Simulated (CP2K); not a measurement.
# CH4BFO (SMILES OCBF): PM6, part 2 of 2

CP2K 2026.2. The steps go on from the part before.

**3. The doublet cation at the same level**

The input, molecule.xyz:

```xyz
8

O     -1.240500     0.762600    -0.169300
C      0.117900     0.425000    -0.013600
B      0.368600    -1.112000     0.076000
F     -0.622900    -1.976700     0.007200
H     -1.319100     1.717500    -0.217300
H      0.563100     0.872000     0.893700
H      0.744200     0.799800    -0.843400
H      1.481000    -1.545400     0.210800
```

The input, job.inp:

```
&GLOBAL
    PROJECT_NAME job
    RUN_TYPE ENERGY
    PRINT_LEVEL MEDIUM
&END GLOBAL
&FORCE_EVAL
    METHOD QUICKSTEP
    &DFT
        CHARGE 1
        MULTIPLICITY 2
        SPIN_POLARIZED T
        &QS
            METHOD PM6
            EPS_DEFAULT 1.0E-10
            &SE
                &COULOMB
                    CUTOFF [angstrom] 50
                    RC_RANGE [angstrom] 0
                &END COULOMB
                &EXCHANGE
                    CUTOFF [angstrom] 50
                    RC_RANGE [angstrom] 0
                &END EXCHANGE
            &END SE
        &END QS
        &POISSON
            PERIODIC NONE
            POISSON_SOLVER ANALYTIC
        &END POISSON
        ! self-consistent field
        &SCF
            SCF_GUESS ATOMIC
            EPS_SCF 1.0E-07
            MAX_SCF 40
            &OT ON
                MINIMIZER CG
                PRECONDITIONER FULL_SINGLE_INVERSE
            &END OT
            &OUTER_SCF
                EPS_SCF 1.0E-07
                MAX_SCF 10
            &END OUTER_SCF
        &END SCF
        &PRINT
            &MOMENTS
                PERIODIC F
                REFERENCE COM
                MAX_MOMENT 1
            &END MOMENTS
            &MO_CUBES
                NLUMO 3
                NHOMO -1
                WRITE_CUBE F
            &END MO_CUBES
            &HIRSHFELD OFF
            &END HIRSHFELD
        &END PRINT
    &END DFT
    ! structure
    &SUBSYS
        ! box in angstrom
        &CELL
            ABC [angstrom] 18.8 19.7 17.7
            PERIODIC NONE
        &END CELL
        &TOPOLOGY
            COORD_FILE_NAME molecule.xyz
            COORD_FILE_FORMAT XYZ
            &CENTER_COORDINATES
            &END CENTER_COORDINATES
        &END TOPOLOGY
    &END SUBSYS
&END FORCE_EVAL
```

Run with:

```console
$ OMP_NUM_THREADS=1 cp2k.psmp -i job.inp > job.out 2>&1
```

The program printed:

```text
CP2K| version string:                                       CP2K version 2026.2
 CP2K| Input file name                                                   job.inp

 GLOBAL| Basis set file name                                           BASIS_SET
 GLOBAL| Potential file name                                           POTENTIAL
 GLOBAL| Coordinate file name                                       molecule.xyz
 GLOBAL| Method name                                                        CP2K
 GLOBAL| Project name                                                        job
 GLOBAL| Run type                                                         ENERGY
 GLOBAL| FFT library                                                       FFTW3
 GLOBAL| Diagonalization library                                       ScaLAPACK
 GLOBAL| Global print level                                               MEDIUM
 GLOBAL| Total number of message passing processes                             1
 GLOBAL| Number of threads for this process                                    1
 GLOBAL| CPU model name                                                  UNKNOWN

 CELL| Volume [angstrom^3]:                                          6555.372000
 CELL| Vector a [angstrom]:      18.800     0.000     0.000   |a| =    18.800000
 CELL| Vector b [angstrom]:       0.000    19.700     0.000   |b| =    19.700000
 CELL| Vector c [angstrom]:       0.000     0.000    17.700   |c| =    17.700000
 CELL| Angle (b,c), alpha [degree]:                                    90.000000
 CELL| Angle (a,c), beta  [degree]:                                    90.000000
 CELL| Angle (a,b), gamma [degree]:                                    90.000000
 CELL| Numerically orthorhombic:                                             YES
 CELL| Periodicity                                                          NONE

 GENERATE|  Preliminary Number of Bonds generated:                             0
 GENERATE|  Achieved consistency in connectivity generation.

                                   2008 - 2015

 SEMIEMPIRICAL|                             Coulomb Integral cutoff/taper values
 SEMIEMPIRICAL| Cutoff [a.u.]                                             94.486
 SEMIEMPIRICAL| Taper  [a.u.]                                             94.486
 SEMIEMPIRICAL| Range  [a.u.]                                              0.000

 SEMIEMPIRICAL|                            Exchange Integral cutoff/taper values
 SEMIEMPIRICAL| Cutoff [a.u.]                                             94.486
 SEMIEMPIRICAL| Taper  [a.u.]                                             94.486
 SEMIEMPIRICAL| Range  [a.u.]                                              0.000

 ATOMIC KIND INFORMATION

  1. Atomic kind: O                                     Number of atoms:       1

     Orbital Basis Set                                             Oxygen_STO-6G

       Number of orbital shell sets:                                           2
       Number of orbital shells:                                               2
       Number of primitive Cartesian functions:                               12
       Number of Cartesian basis functions:                                    4
       Number of spherical basis functions:                                    4
       Norm type:                                                              2

     AE Potential information for                                         Oxygen
       Gaussian exponent of the core charge distribution:               3.753049
       Electronic configuration (s p d ...):                       2   4   0   0

  2. Atomic kind: C                                     Number of atoms:       1

     Orbital Basis Set                                             Carbon_STO-6G

       Number of orbital shell sets:                                           2
       Number of orbital shells:                                               2
       Number of primitive Cartesian functions:                               12
       Number of Cartesian basis functions:                                    4
       Number of spherical basis functions:                                    4
       Norm type:                                                              2

     AE Potential information for                                         Carbon
       Gaussian exponent of the core charge distribution:               3.373250
       Electronic configuration (s p d ...):                       2   2   0   0

  3. Atomic kind: B                                     Number of atoms:       1

     Orbital Basis Set                                              Boron_STO-6G

       Number of orbital shell sets:                                           2
       Number of orbital shells:                                               2
       Number of primitive Cartesian functions:                               12
       Number of Cartesian basis functions:                                    4
       Number of spherical basis functions:                                    4
       Norm type:                                                              2

     AE Potential information for                                          Boron
       Gaussian exponent of the core charge distribution:               2.974420
       Electronic configuration (s p d ...):                       2   1   0   0

  4. Atomic kind: F                                     Number of atoms:       1

     Orbital Basis Set                                           Fluorine_STO-6G

       Number of orbital shell sets:                                           2
       Number of orbital shells:                                               2
       Number of primitive Cartesian functions:                               12
       Number of Cartesian basis functions:                                    4
       Number of spherical basis functions:                                    4
       Norm type:                                                              2

     AE Potential information for                                       Fluorine
       Gaussian exponent of the core charge distribution:               3.858025
       Electronic configuration (s p d ...):                       2   5   0   0

  5. Atomic kind: H                                     Number of atoms:       4

     Orbital Basis Set                                           Hydrogen_STO-6G

       Number of orbital shell sets:                                           1
       Number of orbital shells:                                               1
       Number of primitive Cartesian functions:                                6
       Number of Cartesian basis functions:                                    1
       Number of spherical basis functions:                                    1
       Norm type:                                                              2

     AE Potential information for                                       Hydrogen
       Gaussian exponent of the core charge distribution:              12.500000
       Electronic configuration (s p d ...):                       1   0   0   0

 MOLECULE KIND INFORMATION

 All atoms are their own molecule, skipping detailed information

 TOTAL NUMBERS AND MAXIMUM NUMBERS

  Total number of            - Atomic kinds:                                   5
                             - Atoms:                                          8
                             - Shell sets:                                    12
                             - Shells:                                        12
                             - Primitive Cartesian functions:                 72
                             - Cartesian basis functions:                     20
                             - Spherical basis functions:                     20

  Maximum angular momentum of the orbital basis functions:                     1

 MODULE QUICKSTEP: ATOMIC COORDINATES IN ANGSTROM

   Atom Kind Element         X             Y             Z       Z(eff)     Mass
      1    1 O     8      8.078550     10.742200      8.655550   6.0000  15.9994
      2    2 C     6      9.436950     10.404600      8.811250   4.0000  12.0107
      3    3 B     5      9.687650      8.867600      8.900850   3.0000  10.8110
[... 4 lines of this table left out ...]
      8    5 H     1     10.800050      8.434200      9.035650   1.0000   1.0079

 SCF PARAMETERS         Density guess:                                    ATOMIC
                        --------------------------------------------------------
                        max_scf:                                              40
                        max_scf_history:                                       0
                        max_diis:                                              4
                        --------------------------------------------------------
                        eps_scf:                                        1.00E-07
                        eps_scf_history:                                0.00E+00
                        eps_diis:                                       0.00E+00
                        eps_eigval:                                     1.00E-05
                        --------------------------------------------------------
                        level_shift [a.u.]:                             0.000000
                        --------------------------------------------------------
                        Outer loop SCF in use
                        No variables optimised in outer loop
                        eps_scf                                         1.00E-07
                        max_scf                                               10
                        No outer loop optimization
                        step_size                                       5.00E-01

 PW_GRID| Information for grid number                                          1
 PW_GRID| Cutoff [a.u.]                                                      1.0
 PW_GRID| spherical cutoff:                                                   NO
 PW_GRID|   Bounds   1             -7       7                Points:          15
 PW_GRID|   Bounds   2             -9       8                Points:          18
 PW_GRID|   Bounds   3             -7       7                Points:          15
 PW_GRID| Volume element (a.u.^3)   10.92         Volume (a.u.^3)     44237.8436
 PW_GRID| Grid span                                                    FULLSPACE

 POISSON| Solver                                                        ANALYTIC
 POISSON| Periodicity                                                       NONE

 Extrapolation method: initial_guess

 Spin 1

 Number of electrons:                                                         12
 Number of occupied orbitals:                                                 12
 Number of molecular orbitals:                                                12

 Spin 2

 Number of electrons:                                                         11
 Number of occupied orbitals:                                                 11
 Number of molecular orbitals:                                                11

 Number of orbital functions:                                                 20
 Number of independent orbital functions:                                     20

 SCF WAVEFUNCTION OPTIMIZATION

  ----------------------------------- OT ---------------------------------------
  Minimizer      : CG                  : conjugate gradient
  Preconditioner : FULL_SINGLE_INVERSE : inversion of
                                         H + eS - 2*(Sc)(c^T*H*c+const)(Sc)^T
  Precond_solver : DEFAULT
  Line search    : 2PNT                : 2 energies, one gradient
  stepsize       :    0.08000000                  energy_gap     :    0.08000000
  eps_taylor     :   0.10000E-15                  max_taylor     :             4
  ----------------------------------- OT ---------------------------------------

  Step     Update method      Time    Convergence         Total energy    Change
  ------------------------------------------------------------------------------
     1 OT CG       0.80E-01    0.0     0.22071821       -31.3568284260 -3.14E+01
     - OT LS       0.24E+00    0.0                      -32.8515465765
     2 OT CG       0.24E+00    0.0     0.18746094       -32.8158738163 -1.46E+00
[... 75 lines of this table left out ...]
    40 OT CG       0.38E+00    0.0     0.00545911       -36.0704799343 -2.31E-03

  Leaving inner SCF loop after reaching    40 steps.

  Core-core repulsion energy [eV]:                           1400.70843858542912
  Core Hamiltonian energy [eV]:                             -1604.21352433151719
  Two-electron integral energy [eV]:                        -1556.04517927402094
  Electronic energy [eV]:                                   -2382.23611396852766

  Total energy [eV]:                                         -981.52767538309831

  Atomic reference energy [eV]:                               990.74519352963193
  Heat of formation [kcal/mol]:                               212.56103495070579

  outer SCF iter =    1 RMS gradient =   0.55E-02 energy =        -36.0704799343

  ----------------------------------- OT ---------------------------------------
  Minimizer      : CG                  : conjugate gradient
  Preconditioner : FULL_SINGLE_INVERSE : inversion of
                                         H + eS - 2*(Sc)(c^T*H*c+const)(Sc)^T
  Precond_solver : DEFAULT
  Line search    : 2PNT                : 2 energies, one gradient
  stepsize       :    0.08000000                  energy_gap     :    0.08000000
  eps_taylor     :   0.10000E-15                  max_taylor     :             4
  ----------------------------------- OT ---------------------------------------

  Step     Update method      Time    Convergence         Total energy    Change
  ------------------------------------------------------------------------------
     1 OT CG       0.80E-01    0.0     0.02448372       -36.0721615963 -1.68E-03
     - OT LS       0.32E+00    0.0                      -36.0935948924
     2 OT CG       0.32E+00    0.0     0.02499758       -36.1448631328 -7.27E-02
[... 61 lines of this table left out ...]
    33 OT CG       0.49E+00    0.0     0.00000010       -36.2350385652 -3.04E-12

  *** SCF run converged in    33 steps ***

  Core-core repulsion energy [eV]:                           1400.70843858542912
  Core Hamiltonian energy [eV]:                             -1601.88554339072834
  Two-electron integral energy [eV]:                        -1569.65687729863339
  Electronic energy [eV]:                                   -2386.71398204004527

  Total energy [eV]:                                         -986.00554345461603

  Atomic reference energy [eV]:                               990.74519352963193
  Heat of formation [kcal/mol]:                               109.29893592110184

  outer SCF iter =    2 RMS gradient =   0.98E-07 energy =        -36.2350385652
  outer SCF loop converged in   2 iterations or  144 steps

 POPULATION ANALYSIS

 # Atom  Element  Kind  Atomic population (alpha,beta)   Net charge  Spin moment
      1     O        1           3.346429     2.381840     0.271730     0.964589
      2     C        2           2.219666     2.257716    -0.477383    -0.038050
      3     B        3           1.247435     1.242355     0.510210     0.005081
[... 4 lines of this table left out ...]
      8     H        5           0.457183     0.461324     0.081492    -0.004141
 # Total charge and spin        12.000000    11.000000     1.000000

 SE_DIPOLE| Dipole type                                             non-periodic
 SE_DIPOLE| Moment [a.u.]          -0.44840194      -2.68490011       0.06360665
 SE_DIPOLE| Moment [Debye]         -1.13972395      -6.82433474       0.16167197
 SE_DIPOLE| Derivative [a.u.]       0.00000000       0.00000000       0.00000000

 *** WARNING in qs_scf_post_se.F:140 :: Printing of MO cube files not ***
 *** implemented for Semi-Empirical method.                           ***

 ENERGY| Total FORCE_EVAL ( QS ) energy [hartree]            -36.235038565194046

 MEMORY| Estimated peak process memory [MiB]                                 139

 -------------------------------------------------------------------------------
 ----                             MULTIGRID INFO                            ----
 -------------------------------------------------------------------------------
 total grid count     :          2970              cutoff [a.u.]            1.00

 -------------------------------------------------------------------------------
 -                                                                             -
 -                                T I M I N G                                  -
 -                                                                             -
 -------------------------------------------------------------------------------
 SUBROUTINE                       CALLS  ASD         SELF TIME        TOTAL TIME
                                MAXIMUM       AVERAGE  MAXIMUM  AVERAGE  MAXIMUM
 CP2K                                 1  1.0    0.003    0.003    1.090    1.090
 qs_energies                          1  2.0    0.000    0.000    1.082    1.082
 scf_env_do_scf                       1  3.0    0.000    0.000    1.079    1.079
 scf_env_do_scf_inner_loop          144  4.0    0.008    0.008    1.063    1.063
 qs_scf_new_mos                     144  5.0    0.001    0.001    0.957    0.957
 qs_scf_loop_do_ot                  144  6.0    0.001    0.001    0.956    0.956
 ot_scf_mini                        144  7.0    0.002    0.002    0.892    0.892
 dbcsr_multiply_generic            3970 10.0    0.052    0.052    0.807    0.807
 ot_mini                            144  8.0    0.001    0.001    0.444    0.444
 qs_ot_get_derivative               146  9.0    0.000    0.000    0.398    0.398
 make_m2s                          7940 11.0    0.025    0.025    0.347    0.347
 qs_ot_get_p                        292  8.0    0.001    0.001    0.327    0.327
 qs_ot_get_derivative_diag          134 10.0    0.001    0.001    0.281    0.281
 multiply_cannon                   3970 11.0    0.129    0.129    0.214    0.214
 make_images                       7940 12.0    0.066    0.066    0.185    0.185
 -------------------------------------------------------------------------------

 -------------------------------------------------------------------------------
```

It took 1.3 s on 1 thread of Arm Neoverse V2, shared host.

**4. Outcome**

This closing draws on all 2 parts.

Level: PM6.

| quantity | value |
| --- | --- |
| singlet CH4BFO: total energy | -36.60238 Eh |
| singlet CH4BFO: dipole moment | 3.36 D |
| singlet CH4BFO: HOMO energy | -10.50 eV |
| singlet CH4BFO: LUMO energy | 0.43 eV |
| singlet CH4BFO: HOMO–LUMO gap | 10.93 eV |
| singlet CH4BFO: heat of formation | -121.2 kcal/mol |
| doublet cation: total energy | -36.23504 Eh |
| doublet cation: heat of formation | 109.3 kcal/mol |
| vertical ionisation energy (to the doublet cation) | 9.996 eV |

In words: Removing an electron at fixed nuclei costs 10.00 eV (231 kcal/mol).
